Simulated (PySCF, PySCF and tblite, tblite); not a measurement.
# C6H8O2: conformers and averaged spectra, part 2 of 4

PySCF and tblite. Atoms count from 0. Earlier steps stand in the parts before.

## 6. Shieldings, conformer 3: PBE0/pcSseg-1

Job settings and geometry (Å):

```
{"job": {"xc": "PBE0", "basis": "pcSseg-1", "kind": "nmr", "pop": false}, "charge": 0, "multiplicity": 1}
O      2.745440    -0.588767    -0.712259
C      2.129391     0.334580    -0.263496
C      0.717167     0.277393     0.249164
C      0.146649    -1.140508     0.274807
C     -1.338420    -1.073080     0.471061
C     -2.020759     0.051262     0.304197
O     -1.496288     1.238430    -0.112921
C     -0.192139     1.149731    -0.635528
H      2.576179     1.347785    -0.203103
H      0.703428     0.710291     1.256576
H      0.603710    -1.712788     1.084746
H      0.396780    -1.652770    -0.659392
H     -1.845915    -1.967953     0.788657
H     -3.080133     0.142432     0.490827
H     -0.229963     0.716432    -1.644444
H      0.177275     2.176473    -0.700301
```

The log of the run:

```text
coarse grid: 13648 points
cycle   1  E = -383.1661306204  dE =  1.381e+00  |g| = 8.592e-01  |ddm| = 3.631e+00
cycle   2  E = -382.7719376630  dE =  3.942e-01  |g| = 1.672e+00  |ddm| = 2.372e+00
cycle   3  E = -383.3047460381  dE = -5.328e-01  |g| = 1.835e-01  |ddm| = 1.826e+00
cycle   4  E = -383.3106843735  dE = -5.938e-03  |g| = 8.499e-02  |ddm| = 2.058e-01
cycle   5  E = -383.3119474310  dE = -1.263e-03  |g| = 1.876e-02  |ddm| = 7.060e-02
cycle   6  E = -383.3120085328  dE = -6.110e-05  |g| = 7.462e-03  |ddm| = 1.790e-02
cycle   7  E = -383.3120191805  dE = -1.065e-05  |g| = 2.170e-03  |ddm| = 7.207e-03
cycle   8  E = -383.3120201362  dE = -9.557e-07  |g| = 8.203e-04  |ddm| = 2.402e-03
final grid: 132640 points
cycle   9  E = -383.3814692723  dE = -2.111e-05  |g| = 1.469e-02  |ddm| = 2.810e-02
cycle  10  E = -383.3813776079  dE =  9.166e-05  |g| = 2.665e-02  |ddm| = 2.994e-02
cycle  11  E = -383.3815093503  dE = -1.317e-04  |g| = 2.756e-03  |ddm| = 2.092e-02
cycle  12  E = -383.3815108663  dE = -1.516e-06  |g| = 3.844e-04  |ddm| = 2.157e-03
cycle  13  E = -383.3815108868  dE = -2.052e-08  |g| = 1.911e-04  |ddm| = 4.151e-04
cycle  14  E = -383.3815108934  dE = -6.643e-09  |g| = 5.172e-05  |ddm| = 1.984e-04
cycle  15  E = -383.3815108940  dE = -5.571e-10  |g| = 2.025e-05  |ddm| = 6.056e-05
converged SCF energy = -383.3815108940

GIAO shielding tensors (ppm)
atom      isotropic    diamagn.    paramagn.     s11        s22        s33       span
  0 O     -368.193     399.305    -767.499  -1032.178   -461.699    389.296   1421.474
  1 C      -18.632     246.157    -264.789   -113.884    -33.763     91.750    205.633
  2 C      136.195     253.947    -117.752    105.865    139.295    163.425     57.560
  3 C      164.118     246.408     -82.290    154.833    160.878    176.644     21.811
  4 C       81.829     257.588    -175.759    -16.945     97.898    164.534    181.479
  5 C       35.254     248.266    -213.013    -68.375     64.574    109.563    177.938
  6 O      223.174     395.372    -172.198    121.695    221.662    326.164    204.468
  7 C      120.456     246.788    -126.332     97.720    109.447    154.201     56.481
  8 H       21.552      27.295      -5.743     18.971     19.838     25.846      6.875
  9 H       29.120      32.620      -3.500     25.021     28.316     34.022      9.000
 10 H       29.816      30.588      -0.772     25.334     27.632     36.482     11.148
 11 H       29.149      30.950      -1.801     24.692     27.377     35.377     10.685
 12 H       26.698      30.791      -4.093     24.222     27.430     28.441      4.218
 13 H       25.124      28.763      -3.639     22.149     25.901     27.323      5.173
 14 H       28.312      30.910      -2.598     23.959     27.850     33.127      9.168
 15 H       27.059      30.179      -3.120     23.372     26.177     31.626      8.254
```

Wall time 13 s (1 thread of AMD EPYC 9R45, shared host).

In short: HOMO -6.65 eV, LUMO -0.94 eV; dipole 1.48 D.

## 7. Shieldings, conformer 4: PBE0/pcSseg-1

Job settings and geometry (Å):

```
{"job": {"xc": "PBE0", "basis": "pcSseg-1", "kind": "nmr", "pop": false}, "charge": 0, "multiplicity": 1}
O     -3.145032     0.039599    -0.476124
C     -2.152671     0.031117     0.193585
C     -0.747422     0.096150    -0.327411
C      0.035743    -1.162149     0.077792
C      1.495402    -0.929779    -0.178415
C      1.991939     0.288380    -0.345700
O      1.287765     1.446938    -0.255711
C     -0.015783     1.313194     0.261122
H     -2.206680    -0.040098     1.299637
H     -0.764258     0.186231    -1.417722
H     -0.311929    -2.020147    -0.501240
H     -0.138234    -1.388152     1.135452
H      2.136037    -1.790787    -0.261003
H      3.027072     0.483072    -0.582069
H      0.032909     1.212168     1.354645
H     -0.532456     2.243208     0.011750
```

The log of the run:

```text
coarse grid: 13648 points
cycle   1  E = -383.1637715907  dE =  1.384e+00  |g| = 8.593e-01  |ddm| = 3.618e+00
cycle   2  E = -382.7680796438  dE =  3.957e-01  |g| = 1.677e+00  |ddm| = 2.201e+00
cycle   3  E = -383.3016921736  dE = -5.336e-01  |g| = 1.829e-01  |ddm| = 1.675e+00
cycle   4  E = -383.3077595947  dE = -6.067e-03  |g| = 8.435e-02  |ddm| = 1.961e-01
cycle   5  E = -383.3091036120  dE = -1.344e-03  |g| = 1.771e-02  |ddm| = 6.827e-02
cycle   6  E = -383.3091651797  dE = -6.157e-05  |g| = 5.966e-03  |ddm| = 1.607e-02
cycle   7  E = -383.3091723407  dE = -7.161e-06  |g| = 1.366e-03  |ddm| = 5.299e-03
final grid: 132640 points
cycle   8  E = -383.3791259108  dE = -2.213e-05  |g| = 1.575e-02  |ddm| = 3.323e-02
cycle   9  E = -383.3790109494  dE =  1.150e-04  |g| = 2.937e-02  |ddm| = 3.068e-02
cycle  10  E = -383.3791717602  dE = -1.608e-04  |g| = 2.789e-03  |ddm| = 2.159e-02
cycle  11  E = -383.3791733555  dE = -1.595e-06  |g| = 3.959e-04  |ddm| = 2.148e-03
cycle  12  E = -383.3791733784  dE = -2.294e-08  |g| = 1.802e-04  |ddm| = 4.287e-04
cycle  13  E = -383.3791733842  dE = -5.816e-09  |g| = 5.516e-05  |ddm| = 1.887e-04
cycle  14  E = -383.3791733848  dE = -5.914e-10  |g| = 2.016e-05  |ddm| = 6.334e-05
converged SCF energy = -383.3791733848

GIAO shielding tensors (ppm)
atom      isotropic    diamagn.    paramagn.     s11        s22        s33       span
  0 O     -382.269     395.324    -777.593  -1035.130   -458.998    347.320   1382.451
  1 C      -19.365     248.119    -267.484   -117.180    -27.162     86.246    203.426
  2 C      137.989     251.928    -113.939    117.120    123.966    172.883     55.763
  3 C      162.912     247.479     -84.567    153.178    159.414    176.144     22.967
  4 C       84.372     257.207    -172.835    -13.096     98.961    167.251    180.348
  5 C       34.693     247.863    -213.170    -70.468     62.524    112.022    182.490
  6 O      228.278     394.909    -166.630    118.131    225.448    341.257    223.125
  7 C      120.864     246.251    -125.388     97.319    111.209    154.063     56.744
  8 H       21.981      28.242      -6.261     18.956     20.979     26.007      7.051
  9 H       29.286      32.814      -3.528     26.981     27.218     33.659      6.678
 10 H       29.777      30.407      -0.630     25.053     27.781     36.498     11.444
 11 H       29.318      30.634      -1.316     26.050     26.420     35.483      9.433
 12 H       26.709      30.629      -3.920     24.334     27.254     28.538      4.203
 13 H       25.088      28.556      -3.467     22.279     25.777     27.210      4.931
 14 H       27.688      30.584      -2.896     23.346     26.850     32.869      9.523
 15 H       27.476      29.685      -2.209     23.308     27.350     31.771      8.464
```

It took 13 s on 1 thread of AMD EPYC 9R45, shared host.

Key values: HOMO -6.76 eV, LUMO -0.95 eV; dipole 2.35 D.

## 8. Couplings, conformer 1: B3LYP/6-31G*+pcJ-1

Job settings and geometry (Å):

```
{"job": {"xc": "B3LYP", "basis": {"default": "6-31G*", "H": "pcJ-1"}, "nuclei": ["H", "F", "P", "Si", "B"], "kind": "j"}, "charge": 0, "multiplicity": 1}
O     -2.858120    -0.705520     0.305617
C     -2.153290     0.234725     0.073731
C     -0.673602     0.306359     0.320428
C      0.073716     0.616991    -0.986303
C      1.543270     0.411925    -0.757498
C      2.005039    -0.268762     0.283471
O      1.250924    -0.895126     1.220755
C     -0.123063    -0.995180     0.906029
H     -2.561819     1.161170    -0.378530
H     -0.486700     1.122782     1.028677
H     -0.115517     1.647069    -1.296673
H     -0.283938    -0.039199    -1.787066
H      2.227160     0.858978    -1.458320
H      3.058118    -0.385691     0.492322
H     -0.276980    -1.808823     0.185183
H     -0.632798    -1.252754     1.836766
```

The log of the run:

```text
coarse grid: 13648 points
cycle   1  E = -383.7516895144  dE =  1.349e+00  |g| = 9.285e-01  |ddm| = 3.709e+00
cycle   2  E = -383.1998382774  dE =  5.519e-01  |g| = 1.896e+00  |ddm| = 2.545e+00
cycle   3  E = -383.9158155845  dE = -7.160e-01  |g| = 2.334e-01  |ddm| = 1.970e+00
cycle   4  E = -383.9267013937  dE = -1.089e-02  |g| = 9.950e-02  |ddm| = 2.819e-01
cycle   5  E = -383.9286920952  dE = -1.991e-03  |g| = 2.515e-02  |ddm| = 9.016e-02
cycle   6  E = -383.9288294711  dE = -1.374e-04  |g| = 8.091e-03  |ddm| = 2.545e-02
cycle   7  E = -383.9288437985  dE = -1.433e-05  |g| = 2.732e-03  |ddm| = 8.578e-03
cycle   8  E = -383.9288452508  dE = -1.452e-06  |g| = 9.731e-04  |ddm| = 2.897e-03
final grid: 132640 points
cycle   9  E = -383.8633952572  dE = -3.598e-05  |g| = 7.865e-03  |ddm| = 2.535e-02
cycle  10  E = -383.8633717221  dE =  2.354e-05  |g| = 1.323e-02  |ddm| = 1.738e-02
cycle  11  E = -383.8634087941  dE = -3.707e-05  |g| = 2.402e-03  |ddm| = 1.187e-02
cycle  12  E = -383.8634100398  dE = -1.246e-06  |g| = 3.052e-04  |ddm| = 2.237e-03
cycle  13  E = -383.8634100538  dE = -1.400e-08  |g| = 1.610e-04  |ddm| = 3.146e-04
cycle  14  E = -383.8634100582  dE = -4.415e-09  |g| = 5.811e-05  |ddm| = 1.509e-04
cycle  15  E = -383.8634100589  dE = -6.795e-10  |g| = 1.513e-05  |ddm| = 6.435e-05
converged SCF energy = -383.8634100589

Indirect spin-spin couplings (Hz)
  i      j    bonds     total        FC       PSO       DSO        SD
  8 H    9 H    3      0.418     0.346     0.177    -0.104         -
  8 H   10 H    4      0.357    -0.076    -0.827     1.260         -
  8 H   12 H    5     -0.246    -0.043     0.638    -0.841         -
  8 H   13 H    6     -0.416    -0.045     0.822    -1.193         -
  8 H   14 H    4     -0.988    -0.504     0.981    -1.465         -
  8 H   15 H    4     -1.071    -0.558     1.012    -1.525         -
  9 H   10 H    3      5.668     5.435    -0.142     0.375         -
  9 H   11 H    3     12.711    13.455     1.760    -2.503         -
  9 H   12 H    4     -0.717    -0.331     0.801    -1.187         -
  9 H   14 H    3     10.043    10.854     1.738    -2.549         -
  9 H   15 H    3      3.424     3.337     0.091    -0.003         -
 10 H   11 H    2    -16.615   -16.426     1.709    -1.899         -
 10 H   12 H    3      7.040     6.978     0.216    -0.155         -
 10 H   13 H    4     -2.173    -1.610     1.117    -1.680         -
 10 H   14 H    4      0.327     0.786     1.125    -1.584         -
 10 H   15 H    4      1.961     2.488     1.274    -1.801         -
 11 H   12 H    3      2.081     2.344     0.706    -0.969         -
 11 H   13 H    4     -3.746    -3.154     1.080    -1.672         -
 11 H   14 H    4      0.932     0.461    -1.036     1.507         -
 11 H   15 H    4     -0.844    -0.376     1.026    -1.494         -
 12 H   13 H    3      7.173     7.503     0.179    -0.510         -
 12 H   14 H    5     -0.884    -0.433     0.821    -1.272         -
 12 H   15 H    5     -0.364     0.299     1.257    -1.920         -
 13 H   14 H    4     -1.133    -0.564     1.065    -1.634         -
 13 H   15 H    4     -0.716    -0.086     1.423    -2.053         -
 14 H   15 H    2    -12.681   -12.439     1.414    -1.656         -
```

Wall time 15 s (1 thread of AMD EPYC 9R45, shared host).

In short: HOMO -6.10 eV, LUMO -0.79 eV; dipole 2.36 D.

## 9. Couplings, conformer 2: B3LYP/6-31G*+pcJ-1

Job settings and geometry (Å):

```
{"job": {"xc": "B3LYP", "basis": {"default": "6-31G*", "H": "pcJ-1"}, "nuclei": ["H", "F", "P", "Si", "B"], "kind": "j"}, "charge": 0, "multiplicity": 1}
O     -2.621461     1.283507    -0.558634
C     -1.465321     1.029897    -0.371140
C     -0.948117    -0.286313     0.145919
C      0.045730    -0.058898     1.292833
C      1.372435     0.373951     0.744407
C      1.688718     0.228935    -0.535445
O      0.900903    -0.342881    -1.483713
C     -0.223076    -1.032354    -0.989345
H     -0.670518     1.770874    -0.577554
H     -1.797725    -0.893317     0.470614
H      0.156036    -0.982786     1.869150
H     -0.339757     0.702695     1.975719
H      2.070018     0.836058     1.421915
H      2.618930     0.573281    -0.962095
H     -0.886126    -1.179708    -1.845493
H      0.091732    -2.013998    -0.608548
```

The log of the run:

```text
coarse grid: 13648 points
cycle   1  E = -383.7498659328  dE =  1.348e+00  |g| = 9.287e-01  |ddm| = 3.702e+00
cycle   2  E = -383.2374319351  dE =  5.124e-01  |g| = 1.847e+00  |ddm| = 2.337e+00
cycle   3  E = -383.9128858694  dE = -6.755e-01  |g| = 2.419e-01  |ddm| = 1.788e+00
cycle   4  E = -383.9249011126  dE = -1.202e-02  |g| = 9.407e-02  |ddm| = 2.792e-01
cycle   5  E = -383.9266043098  dE = -1.703e-03  |g| = 2.511e-02  |ddm| = 8.231e-02
cycle   6  E = -383.9267341147  dE = -1.298e-04  |g| = 7.677e-03  |ddm| = 2.379e-02
cycle   7  E = -383.9267460894  dE = -1.197e-05  |g| = 1.535e-03  |ddm| = 6.366e-03
cycle   8  E = -383.9267465445  dE = -4.551e-07  |g| = 6.034e-04  |ddm| = 1.911e-03
final grid: 132640 points
cycle   9  E = -383.8606228057  dE = -3.579e-05  |g| = 6.699e-03  |ddm| = 2.292e-02
cycle  10  E = -383.8606091711  dE =  1.363e-05  |g| = 1.049e-02  |ddm| = 1.417e-02
cycle  11  E = -383.8606329019  dE = -2.373e-05  |g| = 2.329e-03  |ddm| = 9.411e-03
cycle  12  E = -383.8606339960  dE = -1.094e-06  |g| = 2.844e-04  |ddm| = 1.956e-03
cycle  13  E = -383.8606340084  dE = -1.237e-08  |g| = 1.400e-04  |ddm| = 2.947e-04
cycle  14  E = -383.8606340118  dE = -3.363e-09  |g| = 5.074e-05  |ddm| = 1.343e-04
cycle  15  E = -383.8606340122  dE = -4.895e-10  |g| = 1.588e-05  |ddm| = 5.758e-05
converged SCF energy = -383.8606340122

Indirect spin-spin couplings (Hz)
  i      j    bonds     total        FC       PSO       DSO        SD
  8 H    9 H    3      5.830     6.733     1.677    -2.580         -
  8 H   10 H    4     -0.915    -0.473     1.179    -1.621         -
  8 H   11 H    4      0.170    -0.073    -0.399     0.642         -
  8 H   15 H    4     -0.368     0.113     1.210    -1.690         -
  9 H   10 H    3      6.701     6.474    -0.178     0.405         -
  9 H   11 H    3      1.094     1.232     0.471    -0.609         -
  9 H   12 H    4      0.984     1.495     1.274    -1.785         -
  9 H   13 H    5      0.231     0.880     1.275    -1.924         -
  9 H   14 H    3      2.319     2.221     0.116    -0.018         -
  9 H   15 H    3      2.987     2.813    -0.034     0.208         -
 10 H   11 H    2    -18.649   -18.449     1.727    -1.927         -
 10 H   12 H    3      2.262     2.526     0.720    -0.984         -
 10 H   13 H    4     -3.910    -3.316     1.102    -1.696         -
 10 H   14 H    4     -0.824    -0.366     1.031    -1.489         -
 10 H   15 H    4      0.620     0.223    -0.883     1.280         -
 11 H   12 H    3      6.903     6.827     0.191    -0.115         -
 11 H   13 H    4     -2.238    -1.680     1.122    -1.680         -
 11 H   14 H    4      1.745     2.272     1.296    -1.823         -
 12 H   13 H    3      7.339     7.664     0.163    -0.487         -
 12 H   14 H    5     -0.185     0.483     1.280    -1.948         -
 12 H   15 H    5     -0.808    -0.347     0.856    -1.317         -
 13 H   14 H    4     -0.703    -0.069     1.433    -2.067         -
 13 H   15 H    4     -1.188    -0.610     1.085    -1.663         -
 14 H   15 H    2    -11.947   -11.613     1.545    -1.879         -
```

Wall time 15 s (1 thread of AMD EPYC 9R45, shared host).

In short: HOMO -6.25 eV, LUMO -0.64 eV; dipole 2.69 D.

## 10. Couplings, conformer 3: B3LYP/6-31G*+pcJ-1

Job settings and geometry (Å):

```
{"job": {"xc": "B3LYP", "basis": {"default": "6-31G*", "H": "pcJ-1"}, "nuclei": ["H", "F", "P", "Si", "B"], "kind": "j"}, "charge": 0, "multiplicity": 1}
O      2.745440    -0.588767    -0.712259
C      2.129391     0.334580    -0.263496
C      0.717167     0.277393     0.249164
C      0.146649    -1.140508     0.274807
C     -1.338420    -1.073080     0.471061
C     -2.020759     0.051262     0.304197
O     -1.496288     1.238430    -0.112921
C     -0.192139     1.149731    -0.635528
H      2.576179     1.347785    -0.203103
H      0.703428     0.710291     1.256576
H      0.603710    -1.712788     1.084746
H      0.396780    -1.652770    -0.659392
H     -1.845915    -1.967953     0.788657
H     -3.080133     0.142432     0.490827
H     -0.229963     0.716432    -1.644444
H      0.177275     2.176473    -0.700301
```

The log of the run:

```text
coarse grid: 13648 points
cycle   1  E = -383.7498186142  dE =  1.349e+00  |g| = 9.325e-01  |ddm| = 3.706e+00
cycle   2  E = -383.1869037081  dE =  5.629e-01  |g| = 1.909e+00  |ddm| = 2.575e+00
cycle   3  E = -383.9164128826  dE = -7.295e-01  |g| = 2.348e-01  |ddm| = 1.997e+00
cycle   4  E = -383.9270455833  dE = -1.063e-02  |g| = 1.035e-01  |ddm| = 2.838e-01
cycle   5  E = -383.9290052790  dE = -1.960e-03  |g| = 2.661e-02  |ddm| = 8.999e-02
cycle   6  E = -383.9291409310  dE = -1.357e-04  |g| = 9.339e-03  |ddm| = 2.660e-02
cycle   7  E = -383.9291579555  dE = -1.702e-05  |g| = 3.062e-03  |ddm| = 9.682e-03
cycle   8  E = -383.9291600211  dE = -2.066e-06  |g| = 1.044e-03  |ddm| = 3.263e-03
final grid: 132640 points
cycle   9  E = -383.8630979402  dE = -3.625e-05  |g| = 7.248e-03  |ddm| = 2.482e-02
cycle  10  E = -383.8630810521  dE =  1.689e-05  |g| = 1.157e-02  |ddm| = 1.623e-02
cycle  11  E = -383.8631098008  dE = -2.875e-05  |g| = 2.482e-03  |ddm| = 1.080e-02
cycle  12  E = -383.8631110258  dE = -1.225e-06  |g| = 3.049e-04  |ddm| = 2.120e-03
cycle  13  E = -383.8631110421  dE = -1.634e-08  |g| = 1.247e-04  |ddm| = 3.111e-04
cycle  14  E = -383.8631110448  dE = -2.704e-09  |g| = 4.468e-05  |ddm| = 1.125e-04
cycle  15  E = -383.8631110452  dE = -3.490e-10  |g| = 1.516e-05  |ddm| = 4.819e-05
converged SCF energy = -383.8631110452

Indirect spin-spin couplings (Hz)
  i      j    bonds     total        FC       PSO       DSO        SD
  8 H    9 H    3      0.964     0.811     0.025     0.128         -
  8 H   10 H    4     -0.905    -0.446     0.952    -1.412         -
  8 H   11 H    4     -1.032    -0.453     1.052    -1.631         -
  8 H   12 H    5      0.542     0.930     0.942    -1.330         -
  8 H   13 H    6     -0.451    -0.091     0.816    -1.176         -
  8 H   14 H    4     -0.173    -0.089     0.384    -0.467         -
  8 H   15 H    4      0.415    -0.115    -0.979     1.509         -
  9 H   10 H    3      5.047     4.865    -0.166     0.348         -
  9 H   11 H    3     10.887    11.641     1.733    -2.487         -
  9 H   12 H    4     -0.811    -0.409     0.821    -1.224         -
  9 H   14 H    3     10.406    11.207     1.751    -2.552         -
  9 H   15 H    3      3.488     3.370     0.126    -0.009         -
 10 H   11 H    2    -18.750   -18.632     1.595    -1.714         -
 10 H   12 H    3      6.950     6.886     0.210    -0.146         -
 10 H   13 H    4     -2.376    -1.817     1.106    -1.666         -
 10 H   14 H    4      0.260     0.721     1.142    -1.603         -
 10 H   15 H    4      1.959     2.488     1.282    -1.811         -
 11 H   12 H    3      2.250     2.489     0.672    -0.911         -
 11 H   13 H    4     -3.808    -3.223     1.074    -1.659         -
 11 H   14 H    4      0.944     0.463    -1.055     1.535         -
 11 H   15 H    4     -0.839    -0.375     1.007    -1.471         -
 12 H   13 H    3      7.160     7.502     0.184    -0.526         -
 12 H   14 H    5     -0.831    -0.383     0.806    -1.254         -
 12 H   15 H    5     -0.324     0.347     1.268    -1.938         -
 13 H   14 H    4     -1.096    -0.530     1.046    -1.612         -
 13 H   15 H    4     -0.773    -0.134     1.436    -2.076         -
 14 H   15 H    2    -11.069   -10.754     1.503    -1.818         -
```

Wall time 15 s (1 thread of AMD EPYC 9R45, shared host).

In short: HOMO -6.10 eV, LUMO -0.88 eV; dipole 1.40 D.

(Continued in part 3 of 4.)
